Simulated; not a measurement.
# Be: a trial structure relaxed

Where does this trial cell of Be go when cell and atoms are let free?

Computed with an electronic-structure code (DFT PBE, scalar-relativistic, plane waves, PAW, unless a step's input says otherwise).

## 1. The system as given

It takes space group P4/mmm (No. 123, tetragonal). The conventional cell has a = 2.158 Å, b = 2.158 Å, c = 17.000 Å, α = 90.00°, β = 90.00°, γ = 90.00°. Be (site symmetry 4mm) has 1 Be at 1.32 Å as nearest neighbours. Around Be (site symmetry 4/mmm) lie 2 Be at 1.32 Å.

Coordinates:

```cif
data_structure
_symmetry_space_group_name_H-M 'P 1'
_symmetry_Int_Tables_number 1
_cell_length_a 2.1579
_cell_length_b 2.1579
_cell_length_c 17.0000
_cell_angle_alpha 90.000
_cell_angle_beta 90.000
_cell_angle_gamma 90.000
_cell_volume 79.16
loop_
_atom_site_label
_atom_site_type_symbol
_atom_site_fract_x
_atom_site_fract_y
_atom_site_fract_z
_atom_site_occupancy
Be1 Be 0.50000 0.50000 0.57781 1
Be2 Be 0.50000 0.50000 0.42219 1
Be3 Be 0.50000 0.50000 0.50000 1
```

The cell is invented: random sheet by layer group and Wyckoff sites. Lengths come from tabulated atomic sizes and are only a guess.

It is a sheet, periodic along a and b, with vacuum along c; volumes and pressures of the box carry no meaning, and space groups named for it are those of the box.

## 2. The guess as it stands, on a coarse mesh

Contents of input.yaml:

```yaml
crystal:
  lattice:
    - [2.15792, 0.0, 0.0]
    - [0.0, 2.15792, 0.0]
    - [0.0, 0.0, 17.0]
  atoms:
    - { symbol: Be, position: [0.5, 0.5, 0.57780768] }
    - { symbol: Be, position: [0.5, 0.5, 0.42219232] }
    - { symbol: Be, position: [0.5, 0.5, 0.5] }
  periodic: [true, true, false]
basis:
  ecutwfc: 420
kpoints:
  mp_grid: { grid: [8, 8, 1] }
hamiltonian:
  xc: pbe
scf:
  occupations: { method: gaussian, width: 0.1 }
  lower_state_search: "off"
output:
  forces: true
  stress: true
  eigenvalues: true
```

Started as:

```bash
dft run input.yaml --threads 1 --pin off --max-ram 2560MiB --backend cpu --events-out ev --progress --plain --runs-dir out
```

Log, cut to the lines that bear on the results:

```text
Warning: crystal.periodic: the lattice vector that does not repeat stood 0.000° off the slab's normal, 17.000 Å along it as the deck builds it. The run solves the slab on a vector along the normal, 29.091 Å long, with every atom where it was (on the deck's vector they left 14.35 Å outside [...]
Warning: RAYON_NUM_THREADS=1 ignored (pool sized by the plan → 1); use --threads N
[...]
Pseudopotentials: kind: paw
Pseudopotential: Be, paw, valence charge 2, recommended cutoff 420 eV (normal), Be.paw
Functional definition: PBE
[...]
Crystal: 3 atoms, lattice volume = 135.465 Å³
Basis set: ecut = 420 eV, 2605 PW (Γ), exchange–correlation on 30×30×400 points (8 copies of the dense FFT grid, shifted against one another)
Bands: 7, of which v1, the nominal top of the filled ones, is band 3 counted from 1 (2 counted from 0)
Symmetry: 16 space group operations
[...]
SCF iter   9: F=-267.032841 eV  HF=-267.032841 eV  |F-HF|=5.55e-8  |Δ(HF+E_count)|=   7.79e-8  Δρ=2.96e-6  dr2=8.73e-8  ethr=1.67e-9  ⟨swp⟩=13.7  Hψ=1201  notcnv=0
[...]
SCF converged after 9 iterations
Free energy (F): -267.032841 eV
[...]
E sigma→0 (E₀):  -267.028953 eV
Entropy (-TS):   -0.007776 eV (-2.592 meV/atom)
Fermi energy:    -4.965852 eV
[...]
--- Forces (eV/Å), atoms counted from 1 ---
  atom   1  Be    -0.00000000     0.00000000    14.60097492
  atom   2  Be    -0.00000000     0.00000000   -14.60097492
  atom   3  Be    -0.00000000    -0.00000000     0.00000000
[...]
--- 2D stress c σ (N/m, compression-positive) ---
       -5.438146      -0.000000      -0.000000
       -0.000000      -5.438146       0.000000
        0.000000       0.000000       0.000000
  P = ½ c Tr σ = -5.4381 N/m
--- Band table (eV; the first three rows and the last of 15) ---
  k-point 0: bands = ["-14.8335", "-11.8855", "-7.8560", "-6.4069", "-0.5539 (-0.5577°)", "-0.4224", "0.6801"]
[...]
  ° read free of the cell's end (the report's vacuum.weakly_bound_levels)
```

Run time: 1.9 s. Hardware: 1 thread of Intel Xeon at 2.70GHz, shared host; peak memory 0.34 GiB.

The probe gives largest force 14.60 eV/Å, gap on this mesh none (metal). A cheap, loose relaxation comes first.

## 3. A loose first relaxation

Edit input.yaml of step 2 so:

```diff
@@ -23 +23,6 @@
   eigenvalues: true
+relax:
+  adjacent_minimum: "off"
+  f_tol: 0.04
+  max_steps: 70
+  cell: { stress_2d_tol: 0.16 }
```

Started as:

```bash
dft run input.yaml --threads 1 --pin off --max-ram 2560MiB --backend cpu --events-out ev --progress --plain --runs-dir out
```

Log:

```text
Warning: crystal.periodic: the lattice vector that does not repeat stood 0.000° off the slab's normal, 17.000 Å along it as the deck builds it. The run solves the slab on a vector along the normal, 29.091 Å long, with every atom where it was (on the deck's vector they left 14.35 Å outside them, and the widest stretch free of ions among them is 1.32 Å). A fractional position that the run reports is one of the run's cell, which starts as this one, and not of the deck's: it goes into a deck with that cell's vectors. The slab on that cell runs as it stands in a deck that lists each atom with its symbol and moment, types crystal.periodic and leaves out crystal.checkpoint, crystal.saddle_side, crystal.structure_sha256, crystal.space_group, crystal.setting, crystal.reduce_to_primitive, crystal.supercell, crystal.defects and each atom's wyckoff. Where those keys changed the vectors of the plane, lay the indices of each lattice_plane and lattice_line anew on these rows. Along the normal they count this vector already. An outside_sphere can name other atoms there (type this run's as sites). In the order of the run's atom list the slab is: crystal.lattice: [[2.15792, 0.0, 0.0], [0.0, 2.15792, 0.0], [0.0, 0.0, 29.09092224]]; position: [0.5, 0.5, 0.337656210379393]; position: [0.5, 0.5, 0.24671852548322654]; position: [0.5, 0.5, 0.2921873679313097];
Warning: RAYON_NUM_THREADS=1 ignored (pool sized by the plan → 1); use --threads N
crystal.periodic: the lattice vector that does not repeat stood 0.000° off the slab's normal, 17.000 Å along it as the deck builds it. The run solves the slab on a vector along the normal, 29.091 Å long, with every atom where it was (on the deck's vector they left 14.35 Å outside them, and the widest stretch free of ions among them is 1.32 Å). A fractional position that the run reports is one of the run's cell, which starts as this one, and not of the deck's: it goes into a deck with that cell's vectors. The slab on that cell runs as it stands in a deck that lists each atom with its symbol and moment, types crystal.periodic and leaves out crystal.checkpoint, crystal.saddle_side, crystal.structure_sha256, crystal.space_group, crystal.setting, crystal.reduce_to_primitive, crystal.supercell, crystal.defects and each atom's wyckoff. Where those keys changed the vectors of the plane, lay the indices of each lattice_plane and lattice_line anew on these rows. Along the normal they count this vector already. An outside_sphere can name other atoms there (type this run's as sites). In the order of the run's atom list the slab is: crystal.lattice: [[2.15792, 0.0, 0.0], [0.0, 2.15792, 0.0], [0.0, 0.0, 29.09092224]]; position: [0.5, 0.5, 0.337656210379393]; position: [0.5, 0.5, 0.24671852548322654]; position: [0.5, 0.5, 0.2921873679313097];
Engine: dft, x86_64-unknown-linux-gnu
[... 3 set-up lines as earlier in the session ...]
  parameter kappa = 0.804
  parameter beta = 0.06672455060314922
  exchange = pbe_x(kappa = kappa, mu = beta*pi^2/3)
  correlation = pbe_c(beta = beta)
Crystal: 3 atoms, lattice volume = 135.465 Å³
Basis set: ecut = 420 eV, 2605 PW (Γ), exchange–correlation on 30×30×400 points (8 copies of the dense FFT grid, shifted against one another)
Bands: 7, of which v1, the nominal top of the filled ones, is band 3 counted from 1 (2 counted from 0)
[... 1 set-up line as earlier in the session ...]
Space group: P4/mmm (ITA 123), of the structure as read, at distance tolerance 5.1e-5 Å
k-points: 15 of 64
Non-local potential: Be, projectors of the file, l = 0: 2, l = 1: 2, l = 2: 1
PAW form: soft (Blöchl's): semilocal exchange-correlation on the pseudo side does not see the compensation charge
PAW one-centre angular grid: Be, 110 points (default); XC on 64 Gauss nodes
Initial density: superposition of atomic densities (neutral atoms: chi_scale 0, normalization atom), corrected by the library's trained network
Initial wavefunctions: pseudopotential atomic-orbital guess
Functional: x = pbe(κ = 0.804, μ = 0.2195149727645171), c = pbe(β = 0.06672455060314922)
SCF iter   1: F=—  HF=-267.543867 eV  |F-HF|=—  |Δ(HF+E_count)|=         —  Δρ=1.86e-2  dr2=4.26e0  ethr=1.77e-3  ⟨swp⟩=11.1  Hψ=1602  notcnv=0
preconditioner: auto → LDOS  [insulator: Δε(μ)=0.160 eV  Ē_g=6.914 eV  σ=0.100 eV  W_gap=0.74  n_scr=14 (ndim 8)  ℏωp=7.8 eV  f_vac=0.761  D(μ)=1.80/eV (n_scr^D=14)  ε∞_Penn≈2.3  β→1.0]
SCF iter   2: F=—  HF=-266.961971 eV  |F-HF|=—  |Δ(HF+E_count)|=   5.82e-1  Δρ=1.30e-2  dr2=1.59e-1  ethr=1.77e-3  ⟨swp⟩=4.5  Hψ=410  notcnv=0  defer=2
SCF iter   3: F=—  HF=-267.030378 eV  |F-HF|=—  |Δ(HF+E_count)|=   6.84e-2  Δρ=3.51e-3  dr2=2.05e-2  ethr=1.77e-3  ⟨swp⟩=3.7  Hψ=291  notcnv=0  defer=3
SCF iter   4: F=—  HF=-267.032294 eV  |F-HF|=—  |Δ(HF+E_count)|=   1.92e-3  Δρ=1.93e-3  dr2=1.10e-2  ethr=3.42e-4  ⟨swp⟩=2.6  Hψ=168  notcnv=0  defer=3
SCF iter   5: F=—  HF=-267.033339 eV  |F-HF|=—  |Δ(HF+E_count)|=   1.05e-3  Δρ=5.93e-4  dr2=2.67e-3  ethr=1.83e-4  ⟨swp⟩=1.9  Hψ=127  notcnv=0  defer=3
SCF iter   6: F=—  HF=-267.033055 eV  |F-HF|=—  |Δ(HF+E_count)|=   2.84e-4  Δρ=1.82e-4  dr2=3.51e-4  ethr=4.44e-5  ⟨swp⟩=2.5  Hψ=159  notcnv=0  defer=3
SCF iter   7: F=—  HF=-267.032998 eV  |F-HF|=—  |Δ(HF+E_count)|=   5.70e-5  Δρ=4.93e-5  dr2=2.44e-5  ethr=5.85e-6  ⟨swp⟩=2.3  Hψ=152  notcnv=0  defer=3
SCF iter   8: F=—  HF=-267.032841 eV  |F-HF|=—  |Δ(HF+E_count)|=   1.57e-4  Δρ=7.41e-6  dr2=3.40e-7  ethr=4.07e-7  ⟨swp⟩=2.7  Hψ=154  notcnv=0  defer=3
iter 9 did not close the SCF: its close was put off until two iterations running show no level that it waits for move by more than its bar (scf_convergence_deferred on its scf_iter line)
SCF iter   9: F=-267.032841 eV  HF=-267.032841 eV  |F-HF|=5.61e-8  |Δ(HF+E_count)|=   7.89e-8  Δρ=2.96e-6  dr2=8.79e-8  ethr=1.67e-9  ⟨swp⟩=13.7  Hψ=1204  notcnv=0
iter 10 did not close the SCF: its close was put off until two iterations running show no level that it waits for move by more than its bar (scf_convergence_deferred on its scf_iter line)
SCF iter  10: F=-267.032841 eV  HF=-267.032841 eV  |F-HF|=3.44e-9  |Δ(HF+E_count)|=   4.64e-9  Δρ=8.00e-7  dr2=6.68e-9  ethr=1.46e-9  ⟨swp⟩=5.0  Hψ=477  notcnv=0
SCF iter  11: F=-267.032841 eV  HF=-267.032841 eV  |F-HF|=1.89e-10  |Δ(HF+E_count)|=  3.63e-10  Δρ=1.15e-7  dr2=1.38e-10  ethr=1.11e-10  ⟨swp⟩=3.4  Hψ=397  notcnv=0
SCF 1 converged in 11 iterations: F = -267.032841 eV  dr2 = 1.38e-10
relax step   1: F+E_penalty+E_count = -267.03284120 eV  Δ(F+E_penalty+E_count) = +0.000e0 eV  max|allowed force component| = 1.460e1 eV/Å  Δτ_max = 0.0000 Å  P = -5.438 N/m  Ω = 135.465 Å³  fix = [c, alpha, beta]  reactions: c -0.000 N/m  (11 SCF iters, dr2 threshold 1.00e-7 eV, accepted)
Crystal: 3 atoms, lattice volume = 129.852 Å³
Basis set: ecut = 420 eV, 2533 PW (Γ), exchange–correlation on 30×30×400 points (8 copies of the dense FFT grid, shifted against one another)
Initial density: handed on by an earlier stage of this run
Initial wavefunctions: those handed on with the density
SCF iter   1: F=—  HF=-271.740256 eV  |F-HF|=—  |Δ(HF+E_count)|=         —  Δρ=1.82e-2  dr2=2.63e0  ethr=3.10e-3  ⟨swp⟩=10.5  Hψ=1468  notcnv=0
preconditioner: auto → LDOS  [insulator: Δε(μ)=0.271 eV  Ē_g=7.787 eV  σ=0.100 eV  W_gap=0.70  n_scr=14 (ndim 8)  ℏωp=8.0 eV  f_vac=0.710  D(μ)=1.25/eV (n_scr^D=12)  ε∞_Penn≈2.1  β→1.0]
SCF iter   2: F=—  HF=-271.254981 eV  |F-HF|=—  |Δ(HF+E_count)|=   4.85e-1  Δρ=1.33e-2  dr2=3.63e-1  ethr=3.10e-3  ⟨swp⟩=3.9  Hψ=396  notcnv=0  defer=4
SCF iter   3: F=—  HF=-271.294415 eV  |F-HF|=—  |Δ(HF+E_count)|=   3.94e-2  Δρ=3.34e-3  dr2=6.90e-2  ethr=3.10e-3  ⟨swp⟩=3.1  Hψ=260  notcnv=0  defer=4
SCF iter   4: F=—  HF=-271.288778 eV  |F-HF|=—  |Δ(HF+E_count)|=   5.64e-3  Δρ=6.04e-4  dr2=5.19e-4  ethr=1.15e-3  ⟨swp⟩=2.5  Hψ=172  notcnv=0  defer=4
SCF iter   5: F=—  HF=-271.289016 eV  |F-HF|=—  |Δ(HF+E_count)|=   2.38e-4  Δρ=1.88e-4  dr2=2.67e-4  ethr=8.65e-6  ⟨swp⟩=3.4  Hψ=215  notcnv=0  defer=4
SCF iter   6: F=—  HF=-271.289127 eV  |F-HF|=—  |Δ(HF+E_count)|=   1.11e-4  Δρ=8.23e-5  dr2=2.86e-5  ethr=4.46e-6  ⟨swp⟩=1.9  Hψ=124  notcnv=0  defer=4
SCF iter   7: F=—  HF=-271.289126 eV  |F-HF|=—  |Δ(HF+E_count)|=   1.24e-6  Δρ=4.09e-5  dr2=4.69e-6  ethr=4.76e-7  ⟨swp⟩=2.1  Hψ=134  notcnv=0  defer=4
SCF iter   8: F=-271.289130 eV  HF=-271.289129 eV  |F-HF|=3.71e-7  |Δ(HF+E_count)|=   3.29e-6  Δρ=7.05e-6  dr2=2.63e-7  ethr=5.00e-9  ⟨swp⟩=11.3  Hψ=940  notcnv=0
SCF 2 converged in 8 iterations: F = -271.289130 eV  dr2 = 2.63e-7
relax step   2: F+E_penalty+E_count = -271.28912971 eV  Δ(F+E_penalty+E_count) = -4.256e0 eV  max|allowed force component| = 8.251e0 eV/Å  Δτ_max = 0.1870 Å  P = -2.147 N/m  Ω = 129.852 Å³  energy of the carried Pulay correction = +2.460e-4 eV  fix = [c, alpha, beta]  reactions: c -0.000 N/m  (8 SCF iters, dr2 threshold 3.00e-7 eV, accepted)
Crystal: 3 atoms, lattice volume = 128.618 Å³
Basis set: ecut = 420 eV, 2517 PW (Γ), exchange–correlation on 30×30×400 points (8 copies of the dense FFT grid, shifted against one another)
SCF iter   1: F=—  HF=-273.900732 eV  |F-HF|=—  |Δ(HF+E_count)|=         —  Δρ=1.66e-2  dr2=2.10e0  ethr=3.10e-3  ⟨swp⟩=10.1  Hψ=1444  notcnv=0
preconditioner: auto → LDOS  [insulator: Δε(μ)=0.306 eV  Ē_g=7.690 eV  σ=0.100 eV  W_gap=0.97  n_scr=14 (ndim 8)  ℏωp=8.0 eV  f_vac=0.700  D(μ)=0.18/eV (n_scr^D=4)  ε∞_Penn≈2.1  β→1.0]
SCF iter   2: F=—  HF=-273.832235 eV  |F-HF|=—  |Δ(HF+E_count)|=   6.85e-2  Δρ=1.45e-2  dr2=1.81e0  ethr=3.10e-3  ⟨swp⟩=4.1  Hψ=396  notcnv=0  defer=5
SCF iter   3: F=—  HF=-273.579438 eV  |F-HF|=—  |Δ(HF+E_count)|=   2.53e-1  Δρ=2.20e-3  dr2=1.03e-2  ethr=3.10e-3  ⟨swp⟩=3.1  Hψ=296  notcnv=0  defer=4
SCF iter   4: F=—  HF=-273.577075 eV  |F-HF|=—  |Δ(HF+E_count)|=   2.36e-3  Δρ=8.80e-4  dr2=2.34e-3  ethr=1.71e-4  ⟨swp⟩=3.0  Hψ=265  notcnv=0  defer=4
SCF iter   5: F=—  HF=-273.577066 eV  |F-HF|=—  |Δ(HF+E_count)|=   8.24e-6  Δρ=2.40e-4  dr2=1.08e-4  ethr=3.91e-5  ⟨swp⟩=1.7  Hψ=117  notcnv=0  defer=4
SCF iter   6: F=—  HF=-273.577158 eV  |F-HF|=—  |Δ(HF+E_count)|=   9.13e-5  Δρ=5.27e-5  dr2=1.40e-5  ethr=1.79e-6  ⟨swp⟩=2.9  Hψ=182  notcnv=0  defer=4
SCF iter   7: F=—  HF=-273.577157 eV  |F-HF|=—  |Δ(HF+E_count)|=   1.01e-6  Δρ=1.26e-5  dr2=9.78e-7  ethr=2.33e-7  ⟨swp⟩=2.0  Hψ=136  notcnv=0  defer=4
iter 8 did not close the SCF: its close was put off until two iterations running show no level that it waits for move by more than its bar (scf_convergence_deferred on its scf_iter line)
SCF iter   8: F=-273.577157 eV  HF=-273.577157 eV  |F-HF|=9.85e-9  |Δ(HF+E_count)|=   3.39e-8  Δρ=2.58e-6  dr2=2.46e-8  ethr=5.00e-9  ⟨swp⟩=11.9  Hψ=830  notcnv=0
iter 9 did not close the SCF: its close was put off until two iterations running show no level that it waits for move by more than its bar (scf_convergence_deferred on its scf_iter line)
SCF iter   9: F=-273.577157 eV  HF=-273.577157 eV  |F-HF|=3.45e-9  |Δ(HF+E_count)|=  8.75e-12  Δρ=7.58e-7  dr2=1.88e-9  ethr=4.10e-10  ⟨swp⟩=2.6  Hψ=391  notcnv=0
SCF iter  10: F=-273.577157 eV  HF=-273.577157 eV  |F-HF|=5.91e-10  |Δ(HF+E_count)|=   3.89e-9  Δρ=1.59e-7  dr2=3.88e-11  ethr=3.14e-11  ⟨swp⟩=2.5  Hψ=407  notcnv=0
SCF 3 converged in 10 iterations: F = -273.577157 eV  dr2 = 3.88e-11
relax step   3: F+E_penalty+E_count = -273.57715673 eV  Δ(F+E_penalty+E_count) = -2.288e0 eV  max|allowed force component| = 3.880e0 eV/Å  Δτ_max = 0.1955 Å  P = -0.713 N/m  Ω = 128.618 Å³  energy of the carried Pulay correction = +3.015e-4 eV  fix = [c, alpha, beta]  reactions: c -0.000 N/m  (10 SCF iters, dr2 threshold 3.00e-7 eV, accepted)
Crystal: 3 atoms, lattice volume = 127.970 Å³
Basis set: ecut = 420 eV, 2501 PW (Γ), exchange–correlation on 30×30×400 points (8 copies of the dense FFT grid, shifted against one another)
SCF iter   1: F=—  HF=-274.870759 eV  |F-HF|=—  |Δ(HF+E_count)|=         —  Δρ=1.26e-2  dr2=9.80e-1  ethr=3.10e-3  ⟨swp⟩=9.9  Hψ=1429  notcnv=0
preconditioner: auto → LDOS  [insulator: Δε(μ)=0.324 eV  Ē_g=7.498 eV  σ=0.100 eV  W_gap=0.98  n_scr=14 (ndim 8)  ℏωp=8.0 eV  f_vac=0.690  D(μ)=0.07/eV (n_scr^D=2)  ε∞_Penn≈2.1  β→1.0]
SCF iter   2: F=—  HF=-274.912518 eV  |F-HF|=—  |Δ(HF+E_count)|=   4.18e-2  Δρ=1.23e-2  dr2=1.82e0  ethr=3.10e-3  ⟨swp⟩=4.1  Hψ=385  notcnv=0  defer=5
SCF iter   3: F=—  HF=-274.679576 eV  |F-HF|=—  |Δ(HF+E_count)|=   2.33e-1  Δρ=1.40e-3  dr2=3.06e-3  ethr=3.10e-3  ⟨swp⟩=3.0  Hψ=281  notcnv=0  defer=4
SCF iter   4: F=—  HF=-274.681105 eV  |F-HF|=—  |Δ(HF+E_count)|=   1.53e-3  Δρ=5.21e-4  dr2=2.81e-3  ethr=5.11e-5  ⟨swp⟩=3.1  Hψ=261  notcnv=0  defer=4
SCF iter   5: F=—  HF=-274.680772 eV  |F-HF|=—  |Δ(HF+E_count)|=   3.33e-4  Δρ=1.33e-4  dr2=2.00e-4  ethr=4.69e-5  ⟨swp⟩=1.2  Hψ=115  notcnv=0  defer=4
SCF iter   6: F=—  HF=-274.680827 eV  |F-HF|=—  |Δ(HF+E_count)|=   5.47e-5  Δρ=3.28e-5  dr2=1.36e-6  ethr=3.33e-6  ⟨swp⟩=2.7  Hψ=167  notcnv=0  defer=4
SCF iter   7: F=—  HF=-274.680829 eV  |F-HF|=—  |Δ(HF+E_count)|=   1.97e-6  Δρ=1.11e-5  dr2=6.16e-7  ethr=5.00e-9  ⟨swp⟩=12.9  Hψ=933  notcnv=0
iter 8 did not close the SCF: its close was put off until two iterations running show no level that it waits for move by more than its bar (scf_convergence_deferred on its scf_iter line)
SCF iter   8: F=-274.680829 eV  HF=-274.680829 eV  |F-HF|=7.73e-8  |Δ(HF+E_count)|=   7.30e-8  Δρ=4.17e-6  dr2=9.80e-8  ethr=5.00e-9  ⟨swp⟩=6.0  Hψ=411  notcnv=0
SCF iter   9: F=-274.680829 eV  HF=-274.680829 eV  |F-HF|=7.59e-9  |Δ(HF+E_count)|=   1.10e-8  Δρ=1.15e-6  dr2=9.19e-9  ethr=1.63e-9  ⟨swp⟩=4.3  Hψ=446  notcnv=0
SCF 4 converged in 9 iterations: F = -274.680829 eV  dr2 = 9.19e-9
relax step   4: F+E_penalty+E_count = -274.68082866 eV  Δ(F+E_penalty+E_count) = -1.104e0 eV  max|allowed force component| = 1.760e0 eV/Å  Δτ_max = 0.2000 Å  P = -2.338 N/m  Ω = 127.970 Å³  energy of the carried Pulay correction = +3.308e-4 eV  fix = [c, alpha, beta]  reactions: c -0.000 N/m  (9 SCF iters, dr2 threshold 3.00e-7 eV, accepted)
Step failed. What follows is not a result of the run: it is the report of the last solve that finished, which converged after 9 SCF iterations.
Free energy (F): -274.680829 eV
Harris-Foulkes:  -274.680829 eV  (|F-HF|=7.59e-9)
Internal energy: -274.677856 eV  (E = F + TS)
E sigma→0 (E₀):  -274.679343 eV
Entropy (-TS):   -0.002972 eV (-0.991 meV/atom)
Fermi energy:    -5.607568 eV
--- Per-component energies (eV) ---
  E_band       = -55.197585
  E_kinetic    = 57.939642
  E_local      = -3971.521323  (includes V_loc(G=0)·N_el)
  E_nonlocal   = 16.168136
  E_hartree    = 1952.887308
  E_xc         = -56.684207
  E_vxc        = -58.895885  (∫ρ·V_xc dr)
  E_paw        = -179.105652  (= ΣΔE_a)
  E_vpaw       = -4.665265  (= ΣTr[D̂ρ^β])
  E_aug_tail   = -0.000002  (compensation charges beyond the density's cutoff)
  E_ewald      = 1905.638241
  E_smearing   = -0.002972  (= −TS)
  E_closure    = 0.000000  (closes the sum)
  Σ components = -274.680829   (vs F -274.680829, Δ=0.00e0)
--- Forces (eV/Å), atoms counted from 1 ---
  atom   1  Be     0.00000000     0.00000000     1.76047411
  atom   2  Be    -0.00000000     0.00000000    -1.76047411
  atom   3  Be     0.00000000    -0.00000000     0.00000000
  max |Σ_I F_I| component: 9.86e-32 eV/Å
--- 2D stress c σ (N/m, compression-positive) ---
       -2.359645       0.000000       0.000000
        0.000000      -2.359645       0.000000
        0.000000       0.000000      -0.000000
  P = ½ c Tr σ = -2.3596 N/m
--- Band table (eV; the first three rows and the last of 15) ---
  k-point 0: bands = ["-15.3957", "-13.3530", "-9.4896", "-8.0005", "-2.0070", "-0.5493", "0.1400"]
  k-point 1: bands = ["-14.9952", "-12.9390", "-9.0970", "-7.5335", "-1.6623", "-0.0636", "0.6242"]
  k-point 2: bands = ["-13.8072", "-11.7154", "-7.9651", "-6.2025", "-1.0654", "0.1720", "0.8319"]
  k-point 14: bands = ["-4.5791", "-4.5791", "-2.3064", "-2.3064", "0.2930", "0.3378", "0.3378"]
  the weakly bound empty levels are not read free of the cell's end (walk_step)
End of that report.
Error: this geometry's ions and any external_charges that add to its thickness leave 10.34 Å inside the cut of a slab, less than keeps its energies, forces and levels apart from the length of the vector that does not repeat. The run stands on 29.1 Å: of a walk, start a new run from the last geometry that it wrote, on the cell written with it and without its state (checkpoint.read): that run sets the vector longer where half of it is under 11.4 Å longer than that thickness; else type it 32.3 Å high, and each fraction along it times the written length over the new; of a band, list its images (neb.initial_path)
```

Run time: 9.9 s. Hardware: 1 thread of Intel Xeon at 2.70GHz, shared host; peak memory 0.35 GiB.

The program stopped on an error.

(Continued in part 2 of 4.)
